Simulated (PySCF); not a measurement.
# Changing the system itself: NaHg, part 4 of 4

PySCF 2.14.0; each run moves one setting of the base script, with the edits that it forces.

**6. Sextet**

Edit 4 changes spin (2S): 1 → 5; active space: 5 electrons in 5 orbitals → 9 electrons in 8 orbitals.

input.py

```python
from pyscf import gto, scf, mcscf

mol = gto.M(
    atom='Na 0 0 0; Hg 0 0 2.803',
    basis='def2-svp',
    ecp={'Hg': 'def2-svp'},
    charge=0,
    spin=5,
    verbose=4,
)
mf = scf.ROHF(mol)
mf.kernel()
mc = mcscf.CASSCF(mf, 8, 9)
mc.kernel()
mc.analyze()
mf.dip_moment()
print('orbital energies (hartree):', mf.mo_energy[..., max(0, mol.nelec[1]-3):mol.nelec[0]+3].round(4))
```

Run with:

```bash
> OMP_NUM_THREADS=1 python input.py
```

Log:

```text
[... 6 set-up lines left out, the same as in an earlier log ...]
[INPUT] spin (= nelec alpha-beta = 2S) = 5
[... 27 set-up lines left out, the same as in an earlier log ...]
num. doubly occ = 13  num. singly occ = 5
[... 1 set-up line left out, the same as in an earlier log ...]
init E= -302.160308556506
  HOMO = -0.370106382279395  LUMO = -0.236382715827745  gap/eV = 3.63881
cycle= 1 E= -313.696092354643  delta_E= -11.5  |g|= 0.854  |ddm|= 11.9
  HOMO = 0.0115925463601395  LUMO = 0.0176424319020674  gap/eV = 0.16463
cycle= 2 E= -313.724528239371  delta_E= -0.0284  |g|= 0.435  |ddm|= 2.18
  HOMO = -0.0865331507814905  LUMO = 0.0196640063292861  gap/eV = 2.88977
cycle= 3 E= -313.844772346032  delta_E= -0.12  |g|= 0.11  |ddm|= 1.24
  HOMO = -0.0672491617392327  LUMO = 0.0223179830836742  gap/eV = 2.43725
cycle= 4 E= -313.849585445152  delta_E= -0.00481  |g|= 0.0276  |ddm|= 0.293
  HOMO = -0.056150845405029  LUMO = 0.0220653977234377  gap/eV = 2.12837
cycle= 5 E= -313.85005887109  delta_E= -0.000473  |g|= 0.00788  |ddm|= 0.072
  HOMO = -0.0514530998878029  LUMO = 0.0191930155632249  gap/eV = 1.92238
cycle= 6 E= -313.8501481054  delta_E= -8.92e-05  |g|= 0.00171  |ddm|= 0.0403
  HOMO = -0.0521862148459155  LUMO = 0.0187714181270238  gap/eV = 1.93086
cycle= 7 E= -313.850155248625  delta_E= -7.14e-06  |g|= 0.000801  |ddm|= 0.0169
  HOMO = -0.051917689635055  LUMO = 0.0184463493418505  gap/eV = 1.91470
cycle= 8 E= -313.850156839221  delta_E= -1.59e-06  |g|= 0.000252  |ddm|= 0.0057
  HOMO = -0.0518240199960604  LUMO = 0.0183419360664274  gap/eV = 1.90931
cycle= 9 E= -313.850157035118  delta_E= -1.96e-07  |g|= 5.32e-05  |ddm|= 0.00252
  HOMO = -0.0518327963605992  LUMO = 0.0183160420152149  gap/eV = 1.90885
cycle= 10 E= -313.850157041246  delta_E= -6.13e-09  |g|= 1.25e-05  |ddm|= 0.00072
  HOMO = -0.0518339475330944  LUMO = 0.0183214279967672  gap/eV = 1.90903
cycle= 11 E= -313.850157041655  delta_E= -4.09e-10  |g|= 2.36e-06  |ddm|= 0.000208
  HOMO = -0.0518329685177661  LUMO = 0.0183209238503537  gap/eV = 1.90898
Extra cycle  E= -313.85015704166  delta_E= -5.46e-12  |g|= 1e-06  |ddm|= 1.44e-05
converged SCF energy = -313.85015704166

******** <class 'pyscf.mcscf.mc1step.CASSCF'> ********
CAS (7e+2e, 8o), ncore = 11, nvir = 28
max_cycle_macro = 50
max_cycle_micro = 4
conv_tol = 1e-07
conv_tol_grad = None
orbital rotation max_stepsize = 0.02
orbital rotation threshold for CI restart = 0.01
augmented hessian ah_max_cycle = 30
augmented hessian ah_conv_tol = 1e-12
augmented hessian ah_linear dependence = 1e-14
augmented hessian ah_level shift = 1e-08
augmented hessian ah_start_tol = 2.5
augmented hessian ah_start_cycle = 3
augmented hessian ah_grad_trust_region = 3
kf_trust_region = 3
kf_interval = 4
ci_response_space = 4
ci_grad_trust_region = 3
with_dep4 0
natorb = False
canonicalization = True
sorting_mo_energy = False
ao2mo_level = 2
internal_rotation = False
******** <class 'pyscf.fci.direct_spin1.FCISolver'> ********
max. cycles = 50
conv_tol = 1e-08
davidson only = False
linear dependence = 1e-12
level shift = 0.001
max iter space = 12
nroots = 1
pspace_size = 400
spin = None
CASCI E = -313.850432061784  S^2 = 8.7500000
Set conv_tol_grad to 0.000316228
macro iter   1 ( 21 JK    4 micro), CASSCF E = -313.851385028346  dE = -9.52966562e-04  S^2 = 8.7500000
               |grad[o]|=0.00121  |grad[c]|=0.00695  |ddm|=0.00719  |maxRot[o]|=0.306
macro iter   2 ( 21 JK    4 micro), CASSCF E = -313.853419366694  dE = -2.03433835e-03  S^2 = 8.7500000
               |grad[o]|=0.00261  |grad[c]|=0.0101  |ddm|=0.0126  |maxRot[o]|=0.302
macro iter   3 ( 21 JK    4 micro), CASSCF E = -313.855290869986  dE = -1.87150329e-03  S^2 = 8.7500000
               |grad[o]|=0.0046  |grad[c]|=0.00624  |ddm|=0.00274  |maxRot[o]|=0.313
macro iter   4 ( 21 JK    4 micro), CASSCF E = -313.856044245592  dE = -7.53375606e-04  S^2 = 8.7500000
               |grad[o]|=0.00344  |grad[c]|=0.00678  |ddm|=0.00475  |maxRot[o]|=0.247
macro iter   5 (  7 JK    2 micro), CASSCF E = -313.856122898205  dE = -7.86526124e-05  S^2 = 8.7500000
               |grad[o]|=0.00122  |grad[c]|=0.00412  |ddm|=0.00235  |maxRot[o]|=0.0699
macro iter   6 (  7 JK    2 micro), CASSCF E = -313.856160260059  dE = -3.73618540e-05  S^2 = 8.7500000
               |grad[o]|=0.000727  |grad[c]|=0.00396  |ddm|=0.000969  |maxRot[o]|=0.0699
macro iter   7 (  7 JK    2 micro), CASSCF E = -313.856193191687  dE = -3.29316277e-05  S^2 = 8.7500000
               |grad[o]|=0.000616  |grad[c]|=0.00422  |ddm|=0.000848  |maxRot[o]|=0.0699
macro iter   8 (  7 JK    2 micro), CASSCF E = -313.856221050599  dE = -2.78589125e-05  S^2 = 8.7500000
               |grad[o]|=0.000549  |grad[c]|=0.00435  |ddm|=0.0018  |maxRot[o]|=0.0699
macro iter   9 (  7 JK    2 micro), CASSCF E = -313.856239624728  dE = -1.85741289e-05  S^2 = 8.7500000
               |grad[o]|=0.000474  |grad[c]|=0.00485  |ddm|=0.00376  |maxRot[o]|=0.0684
macro iter  10 ( 10 JK    3 micro), CASSCF E = -313.856245682523  dE = -6.05779502e-06  S^2 = 8.7500000
               |grad[o]|=0.000788  |grad[c]|=0.00781  |ddm|=0.0833  |maxRot[o]|=0.109
macro iter  11 (  9 JK    3 micro), CASSCF E = -313.856247029096  dE = -1.34657284e-06  S^2 = 8.7500000
               |grad[o]|=0.00214  |grad[c]|=0.00718  |ddm|=0.0281  |maxRot[o]|=0.0802
macro iter  12 (  9 JK    3 micro), CASSCF E = -313.856247536068  dE = -5.06971901e-07  S^2 = 8.7500000
               |grad[o]|=0.00101  |grad[c]|=0.0005  |ddm|=0.0113  |maxRot[o]|=0.0605
macro iter  13 (  9 JK    3 micro), CASSCF E = -313.856247727624  dE = -1.91555841e-07  S^2 = 8.7500000
               |grad[o]|=0.000652  |grad[c]|=0.00125  |ddm|=0.00835  |maxRot[o]|=0.0589
macro iter  14 (  8 JK    2 micro), CASSCF E = -313.856247802421  dE = -7.47973559e-08  S^2 = 8.7500000
               |grad[o]|=0.000426  |grad[c]|=0.000314  |ddm|=8.45e-05  |maxRot[o]|=0.0156
macro iter  15 (  4 JK    1 micro), CASSCF E = -313.856247833187  dE = -3.07657047e-08  S^2 = 8.7500000
               |grad[o]|=6.47e-05  |grad[c]|=0.000111  |ddm|=1.45e-05  |maxRot[o]|=0.00937
1-step CASSCF converged in  15 macro (168 JK  41 micro) steps
CASSCF canonicalization
Density matrix diagonal elements [1.9997033  1.99694406 1.00012245 0.9999159  0.99996026 1.00000917
 1.0000304  0.00331446]
CASSCF energy = -313.856247833187
CASCI E = -313.856247833187  E(CI) = -20.1108476972353  S^2 = 8.7500000
Natural occ [1.99970337 1.99703431 1.00009125 1.00007083 1.00003951 1.
 0.99983902 0.00322172]
Natural orbital (expansion on meta-Lowdin AOs) in CAS space
               #1        #2        #3        #4        #5
0 Na 1s         -0.00000   0.00014   0.00008  -0.00100   0.00000
0 Na 2s          0.00000  -0.00045   0.00054  -0.00755   0.00000
0 Na 3s         -0.00000   0.05121   0.03230  -0.75460   0.00000
0 Na 4s          0.00000  -0.10098  -0.00437   0.15522  -0.00000
0 Na 2px         0.00071  -0.00000   0.00000   0.00000   0.00092
0 Na 2py         0.00005  -0.00000   0.00000   0.00000   0.00006
0 Na 2pz        -0.00000   0.00323  -0.00011   0.00183  -0.00000
0 Na 3px        -0.07423   0.00000   0.00000   0.00000   0.50280
0 Na 3py        -0.00247  -0.00000   0.00000   0.00000   0.03082
0 Na 3pz        -0.00000   0.06725   0.00487  -0.45619   0.00000
0 Na 3dxy        0.00000  -0.00002   0.00457   0.00016  -0.00000
0 Na 3dyz       -0.00596  -0.00000   0.00000   0.00000   0.02045
0 Na 3dz^2       0.00000   0.10230   0.00248  -0.17272   0.00000
0 Na 3dxz       -0.15471   0.00000   0.00000   0.00000   0.32452
0 Na 3dx2-y2    -0.00000  -0.00034   0.05464   0.00194  -0.00000
1 Hg 5s         -0.00000   0.03028   0.00397  -0.00159   0.00000
1 Hg 6s          0.00000   0.02380   0.11362  -0.03802   0.00000
1 Hg 7s          0.00000  -0.03272  -0.00850   0.16922  -0.00000
1 Hg 8s          0.00000   0.00265   0.00337   0.06205  -0.00000
1 Hg 9s         -0.00000   0.01756   0.00133  -0.02252  -0.00000
1 Hg 10s         0.00000  -0.01511  -0.01090   0.05373  -0.00000
1 Hg 5px         0.38456  -0.00000   0.00000   0.00000  -0.00154
1 Hg 5py         0.02426  -0.00000  -0.00000  -0.00000  -0.00009
1 Hg 5pz         0.00000  -0.02135   0.00076  -0.02237   0.00000
1 Hg 6px        -0.10945  -0.00000   0.00000   0.00000   0.51826
1 Hg 6py        -0.00917   0.00000   0.00000   0.00000   0.03085
1 Hg 6pz        -0.00000   0.10924  -0.00401   0.29763  -0.00000
1 Hg 7px         0.18959  -0.00000   0.00000   0.00000   0.60662
1 Hg 7py         0.00714   0.00000   0.00000   0.00000   0.03569
1 Hg 7pz         0.00000   0.20263  -0.00441   0.19779  -0.00000
1 Hg 5dxy        0.00000   0.88141   0.00125   0.03970  -0.00000
1 Hg 5dyz        0.79736  -0.00000   0.00000   0.00000   0.03999
1 Hg 5dz^2      -0.00000  -0.00541   0.87100   0.03180  -0.00000
1 Hg 5dxz        0.00000  -0.00055   0.10862   0.00397  -0.00000
1 Hg 5dx2-y2     0.04812   0.00000   0.00000   0.00000   0.00239
1 Hg 6dxy        0.00000   0.37243   0.00099   0.00628  -0.00000
1 Hg 6dyz       -0.36781   0.00000   0.00000   0.00000   0.00558
1 Hg 6dz^2       0.00000   0.00282  -0.45727  -0.01651   0.00000
1 Hg 6dxz        0.00000  -0.00028   0.05650   0.00204  -0.00000
1 Hg 6dx2-y2    -0.02433  -0.00000  -0.00000  -0.00000  -0.00465
1 Hg 5f-3        0.00000  -0.00000   0.00016  -0.00001   0.00000
1 Hg 5f-2        0.00014   0.00000   0.00000   0.00000   0.00041
1 Hg 5f-1        0.00000   0.00177  -0.00006   0.00472  -0.00000
1 Hg 5f+0       -0.00001  -0.00000  -0.00000  -0.00000  -0.00611
1 Hg 5f+1       -0.00000  -0.00000   0.00102  -0.00005   0.00000
1 Hg 5f+2       -0.00254  -0.00000   0.00000   0.00000   0.00179
1 Hg 5f+3        0.00048   0.00000   0.00000   0.00000  -0.00034
               #6        #7        #8
0 Na 1s         -0.00000   0.00037   0.00017
0 Na 2s         -0.00000   0.00220   0.00566
0 Na 3s          0.00000   0.03744   0.14616
0 Na 4s         -0.00000   0.01641   0.00993
0 Na 2px        -0.00006  -0.00000   0.00000
0 Na 2py         0.00092   0.00000  -0.00000
0 Na 2pz        -0.00000  -0.00015   0.00129
0 Na 3px        -0.03029  -0.00000  -0.00000
0 Na 3py         0.51092   0.00000  -0.00000
0 Na 3pz         0.00000  -0.10572  -0.02007
0 Na 3dxy       -0.00000  -0.00052   0.00024
0 Na 3dyz        0.33912   0.00000   0.00000
0 Na 3dz^2       0.00000  -0.03775  -0.06441
0 Na 3dxz       -0.01956  -0.00000  -0.00000
0 Na 3dx2-y2    -0.00000  -0.00627   0.00288
1 Hg 5s         -0.00000   0.03366  -0.00541
1 Hg 6s         -0.00000   0.97945  -0.02450
1 Hg 7s         -0.00000  -0.02102   0.06098
1 Hg 8s         -0.00000   0.04892  -0.02224
1 Hg 9s          0.00000   0.00348   0.00641
1 Hg 10s         0.00000  -0.07712  -0.00110
1 Hg 5px         0.00010  -0.00000  -0.00000
1 Hg 5py        -0.00161  -0.00000   0.00000
1 Hg 5pz        -0.00000  -0.00285   0.21062
1 Hg 6px        -0.03126  -0.00000  -0.00000
1 Hg 6py         0.51194   0.00000   0.00000
1 Hg 6pz        -0.00000   0.05183   0.40621
1 Hg 7px        -0.03658  -0.00000   0.00000
1 Hg 7py         0.59220   0.00000  -0.00000
1 Hg 7pz        -0.00000   0.01330  -0.16613
1 Hg 5dxy       -0.00000  -0.02397  -0.01770
1 Hg 5dyz       -0.00239  -0.00000  -0.00000
1 Hg 5dz^2      -0.00000  -0.09961  -0.01329
1 Hg 5dxz       -0.00000  -0.01242  -0.00164
1 Hg 5dx2-y2     0.03919  -0.00000  -0.00000
1 Hg 6dxy        0.00000  -0.00981   0.04032
1 Hg 6dyz       -0.00034  -0.00000  -0.00000
1 Hg 6dz^2       0.00000   0.05250  -0.02399
1 Hg 6dxz       -0.00000  -0.00649   0.00301
1 Hg 6dx2-y2    -0.07718   0.00000  -0.00000
1 Hg 5f-3       -0.00000  -0.00002   0.00899
1 Hg 5f-2        0.00721   0.00000  -0.00000
1 Hg 5f-1       -0.00000   0.00243  -0.85081
1 Hg 5f+0        0.00040   0.00000  -0.00000
1 Hg 5f+1       -0.00000  -0.00016   0.07375
1 Hg 5f+2        0.00035  -0.00000  -0.00000
1 Hg 5f+3        0.00187   0.00000   0.00000
<mo_coeff-mcscf|mo_coeff-hf>  1      1        1.00000000
<mo_coeff-mcscf|mo_coeff-hf>  2      2        0.99962554
<mo_coeff-mcscf|mo_coeff-hf>  3      4        0.99750101
<mo_coeff-mcscf|mo_coeff-hf>  4      5        0.99972744
<mo_coeff-mcscf|mo_coeff-hf>  5      6        0.99999939
<mo_coeff-mcscf|mo_coeff-hf>  6      3        0.90308514
<mo_coeff-mcscf|mo_coeff-hf>  6      12      -0.42050933
<mo_coeff-mcscf|mo_coeff-hf>  7      7        0.99993730
<mo_coeff-mcscf|mo_coeff-hf>  8      9        0.92954967
<mo_coeff-mcscf|mo_coeff-hf>  9      8        0.92954470
<mo_coeff-mcscf|mo_coeff-hf>  10     10       0.99271824
<mo_coeff-mcscf|mo_coeff-hf>  11     11       0.99021010
<mo_coeff-mcscf|mo_coeff-hf>  12     3        0.42360955
<mo_coeff-mcscf|mo_coeff-hf>  12     12       0.89648084
<mo_coeff-mcscf|mo_coeff-hf>  13     13       0.99928888
<mo_coeff-mcscf|mo_coeff-hf>  14     14       0.99271807
<mo_coeff-mcscf|mo_coeff-hf>  15     15       0.99999865
<mo_coeff-mcscf|mo_coeff-hf>  16     16       0.99995143
<mo_coeff-mcscf|mo_coeff-hf>  17     17       0.99999875
<mo_coeff-mcscf|mo_coeff-hf>  18     18       0.99999913
<mo_coeff-mcscf|mo_coeff-hf>  19     37       0.42565326
<mo_coeff-mcscf|mo_coeff-hf>  19     42       0.85468104
<mo_coeff-mcscf|mo_coeff-hf>  20     19      -0.96169129
<mo_coeff-mcscf|mo_coeff-hf>  21     20       0.91092652
<mo_coeff-mcscf|mo_coeff-hf>  21     21      -0.41256563
<mo_coeff-mcscf|mo_coeff-hf>  22     20       0.41256586
<mo_coeff-mcscf|mo_coeff-hf>  22     21       0.91092703
<mo_coeff-mcscf|mo_coeff-hf>  23     22       0.99053440
<mo_coeff-mcscf|mo_coeff-hf>  24     23       0.95175275
<mo_coeff-mcscf|mo_coeff-hf>  25     24       0.99135929
<mo_coeff-mcscf|mo_coeff-hf>  26     25       0.99272934
<mo_coeff-mcscf|mo_coeff-hf>  27     26       0.99248273
<mo_coeff-mcscf|mo_coeff-hf>  28     28       0.93719072
<mo_coeff-mcscf|mo_coeff-hf>  29     27       0.93719099
<mo_coeff-mcscf|mo_coeff-hf>  30     29       0.96692465
<mo_coeff-mcscf|mo_coeff-hf>  31     30       0.99270990
<mo_coeff-mcscf|mo_coeff-hf>  32     31       0.99056062
<mo_coeff-mcscf|mo_coeff-hf>  33     32       0.99592770
<mo_coeff-mcscf|mo_coeff-hf>  34     34       0.96660701
<mo_coeff-mcscf|mo_coeff-hf>  35     33       0.96660709
<mo_coeff-mcscf|mo_coeff-hf>  36     36       0.99937357
<mo_coeff-mcscf|mo_coeff-hf>  37     35       0.99937353
<mo_coeff-mcscf|mo_coeff-hf>  38     37      -0.88027306
<mo_coeff-mcscf|mo_coeff-hf>  38     42       0.46413999
<mo_coeff-mcscf|mo_coeff-hf>  39     38       0.99272026
<mo_coeff-mcscf|mo_coeff-hf>  40     39      -0.50246607
<mo_coeff-mcscf|mo_coeff-hf>  40     40       0.86105461
<mo_coeff-mcscf|mo_coeff-hf>  41     39       0.86085344
<mo_coeff-mcscf|mo_coeff-hf>  41     40       0.50280970
<mo_coeff-mcscf|mo_coeff-hf>  42     41       0.98899080
<mo_coeff-mcscf|mo_coeff-hf>  43     43       0.86262069
<mo_coeff-mcscf|mo_coeff-hf>  43     44       0.49977580
<mo_coeff-mcscf|mo_coeff-hf>  44     43      -0.49943068
<mo_coeff-mcscf|mo_coeff-hf>  44     44       0.86282007
<mo_coeff-mcscf|mo_coeff-hf>  45     45       0.99982198
<mo_coeff-mcscf|mo_coeff-hf>  46     46       0.99999881
<mo_coeff-mcscf|mo_coeff-hf>  47     47       0.99999999
** Largest CI components **
  [alpha occ-orbitals] [beta occ-orbitals]            CI coefficient
  [0 1 2 3 4 5 6]      [0 1]                          -0.999023789803
 ** Mulliken pop on meta-lowdin orthogonal AOs  **
 ** Mulliken pop  **
pop of  0 Na 1s           2.00000
pop of  0 Na 2s           1.99967
pop of  0 Na 3s           0.58945
pop of  0 Na 4s           0.04545
pop of  0 Na 2px          1.99999
pop of  0 Na 2py          1.99999
pop of  0 Na 2pz          1.99990
pop of  0 Na 3px          0.28035
pop of  0 Na 3py          0.27643
pop of  0 Na 3pz          0.23312
pop of  0 Na 3dxy         0.00256
pop of  0 Na 3dyz         0.14606
pop of  0 Na 3dz^2        0.05504
pop of  0 Na 3dxz         0.17288
pop of  0 Na 3dx2-y2      0.00312
pop of  1 Hg 5s           1.77965
pop of  1 Hg 6s           0.97536
pop of  1 Hg 7s           0.03377
pop of  1 Hg 8s           0.04721
pop of  1 Hg 9s           0.00130
pop of  1 Hg 10s          0.18240
pop of  1 Hg 5px          1.63859
pop of  1 Hg 5py          1.63858
pop of  1 Hg 5pz          1.64775
pop of  1 Hg 6px          0.50932
pop of  1 Hg 6py          0.50033
pop of  1 Hg 6pz          0.35261
pop of  1 Hg 7px          0.50659
pop of  1 Hg 7py          0.47013
pop of  1 Hg 7pz          0.22012
pop of  1 Hg 5dxy         1.55575
pop of  1 Hg 5dyz         1.56104
pop of  1 Hg 5dz^2        0.79374
pop of  1 Hg 5dxz         1.57430
pop of  1 Hg 5dx2-y2      1.57034
pop of  1 Hg 6dxy         0.27913
pop of  1 Hg 6dyz         0.33085
pop of  1 Hg 6dz^2        0.21850
pop of  1 Hg 6dxz         0.40790
pop of  1 Hg 6dx2-y2      0.39801
pop of  1 Hg 5f-3         0.00001
pop of  1 Hg 5f-2         0.00006
pop of  1 Hg 5f-1         0.00241
pop of  1 Hg 5f+0         0.00005
pop of  1 Hg 5f+1         0.00002
pop of  1 Hg 5f+2         0.00008
pop of  1 Hg 5f+3         0.00008
 ** Mulliken atomic charges  **
charge of    0Na =     -0.80401
charge of    1Hg =      0.80401
Mulliken spin population analysis on meta-Lowdin AOs:
 ** Mulliken pop on meta-lowdin orthogonal AOs  **
 ** Mulliken pop  **
pop of  0 Na 1s           0.00000
pop of  0 Na 2s           0.00006
pop of  0 Na 3s           0.57203
pop of  0 Na 4s           0.02437
pop of  0 Na 2px          0.00000
pop of  0 Na 2py          0.00000
pop of  0 Na 2pz          0.00000
pop of  0 Na 3px          0.25371
pop of  0 Na 3py          0.26199
pop of  0 Na 3pz          0.21926
pop of  0 Na 3dxy         0.00002
pop of  0 Na 3dyz         0.11542
pop of  0 Na 3dz^2        0.03120
pop of  0 Na 3dxz         0.10569
pop of  0 Na 3dx2-y2      0.00303
pop of  1 Hg 5s           0.00115
pop of  1 Hg 6s           0.97340
pop of  1 Hg 7s           0.02911
pop of  1 Hg 8s           0.00625
pop of  1 Hg 9s           0.00052
pop of  1 Hg 10s          0.00895
pop of  1 Hg 5px          0.00001
pop of  1 Hg 5py          0.00000
pop of  1 Hg 5pz          0.00049
pop of  1 Hg 6px          0.26957
pop of  1 Hg 6py          0.26304
pop of  1 Hg 6pz          0.09148
pop of  1 Hg 7px          0.36931
pop of  1 Hg 7py          0.35197
pop of  1 Hg 7pz          0.03909
pop of  1 Hg 5dxy         0.00225
pop of  1 Hg 5dyz         0.00163
pop of  1 Hg 5dz^2        0.76951
pop of  1 Hg 5dxz         0.01197
pop of  1 Hg 5dx2-y2      0.00154
pop of  1 Hg 6dxy         0.00030
pop of  1 Hg 6dyz         0.00004
pop of  1 Hg 6dz^2        0.21210
pop of  1 Hg 6dxz         0.00324
pop of  1 Hg 6dx2-y2      0.00598
pop of  1 Hg 5f-3         0.00000
pop of  1 Hg 5f-2         0.00005
pop of  1 Hg 5f-1         0.00020
pop of  1 Hg 5f+0         0.00004
pop of  1 Hg 5f+1         0.00000
pop of  1 Hg 5f+2         0.00000
pop of  1 Hg 5f+3         0.00000
 ** Mulliken atomic charges  **
charge of    0Na =      9.41319
charge of    1Hg =     16.58681
spop of 0 Na 1s         0.00000
spop of 0 Na 2s         0.00006
spop of 0 Na 3s         0.57203
spop of 0 Na 4s         0.02437
spop of 0 Na 2px        0.00000
spop of 0 Na 2py        0.00000
spop of 0 Na 2pz        0.00000
spop of 0 Na 3px        0.25371
spop of 0 Na 3py        0.26199
spop of 0 Na 3pz        0.21926
spop of 0 Na 3dxy       0.00002
spop of 0 Na 3dyz       0.11542
spop of 0 Na 3dz^2      0.03120
spop of 0 Na 3dxz       0.10569
spop of 0 Na 3dx2-y2    0.00303
spop of 1 Hg 5s         0.00115
spop of 1 Hg 6s         0.97340
spop of 1 Hg 7s         0.02911
spop of 1 Hg 8s         0.00625
spop of 1 Hg 9s         0.00052
spop of 1 Hg 10s        0.00895
spop of 1 Hg 5px        0.00001
spop of 1 Hg 5py        0.00000
spop of 1 Hg 5pz        0.00049
spop of 1 Hg 6px        0.26957
spop of 1 Hg 6py        0.26304
spop of 1 Hg 6pz        0.09148
spop of 1 Hg 7px        0.36931
spop of 1 Hg 7py        0.35197
spop of 1 Hg 7pz        0.03909
spop of 1 Hg 5dxy       0.00225
spop of 1 Hg 5dyz       0.00163
spop of 1 Hg 5dz^2      0.76951
spop of 1 Hg 5dxz       0.01197
spop of 1 Hg 5dx2-y2    0.00154
spop of 1 Hg 6dxy       0.00030
spop of 1 Hg 6dyz       0.00004
spop of 1 Hg 6dz^2      0.21210
spop of 1 Hg 6dxz       0.00324
spop of 1 Hg 6dx2-y2    0.00598
spop of 1 Hg 5f-3       0.00000
spop of 1 Hg 5f-2       0.00005
spop of 1 Hg 5f-1       0.00020
spop of 1 Hg 5f+0       0.00004
spop of 1 Hg 5f+1       0.00000
spop of 1 Hg 5f+2       0.00000
spop of 1 Hg 5f+3       0.00000
Mulliken atomic spins:
spin of  0Na =      1.58681
spin of  1Hg =      3.41319
Dipole moment(X, Y, Z, Debye):  0.00000, -0.00000, -6.46222
orbital energies (hartree): [-0.8231 -0.8231 -0.814  -0.5521 -0.3295 -0.0743 -0.0518 -0.0518  0.0183
  0.0861  0.0861]
```

Wall time 8.4 s (1 thread of Arm Neoverse N1, shared host).

This run: E(SCF) = -313.850157 Eh (+12.9983 eV from the base), 11 cycles, E(CAS) − E(SCF) = -0.00609 Eh, μ = 6.46 D (reversed against the base) (of the SCF density).

This is not the lowest spin state: the same input with spin=1 ends 13.00 eV lower.

Natural occupations of the active orbitals: 2.00, 2.00, 1.00, 1.00, 1.00, 1.00, 1.00, 0.00. All lie within 0.1 of a whole number.

**7. Side by side**

This closing draws on all 4 parts.

| run | E(SCF) (hartree) | from base (eV) | cycles | SCF dipole (D) | after the SCF |
| --- | --- | --- | --- | --- | --- |
| base | -314.327835 | 0 | 10 | 2.00 | CASSCF correlation -0.533 eV |
| bond 2.887 Å | -314.330506 | -0.0727 | 10 | 1.89 | CASSCF correlation -0.532 eV |
| charge +1 (singlet) | -314.171398 | +4.2569 | 9 | n/a | CASSCF correlation -0.625 eV |
| bond 3.139 Å | -314.335738 | -0.2150 | 10 | 1.56 | CASSCF correlation -0.530 eV |
| sextet | -313.850157 | +12.9983 | 11 | 6.46 | CASSCF correlation -0.166 eV |

**Reading.** The largest comparable shift of the SCF energy, +12.998 eV, comes with the run “sextet”. At the SCF level, going to the singlet with one electron fewer costs 4.26 eV at fixed geometry. The sextet solution found lies 13.00 eV above the base doublet at this geometry and level. The dearest run is “charge +1 (singlet)”, at 17 s against 4.4 s.
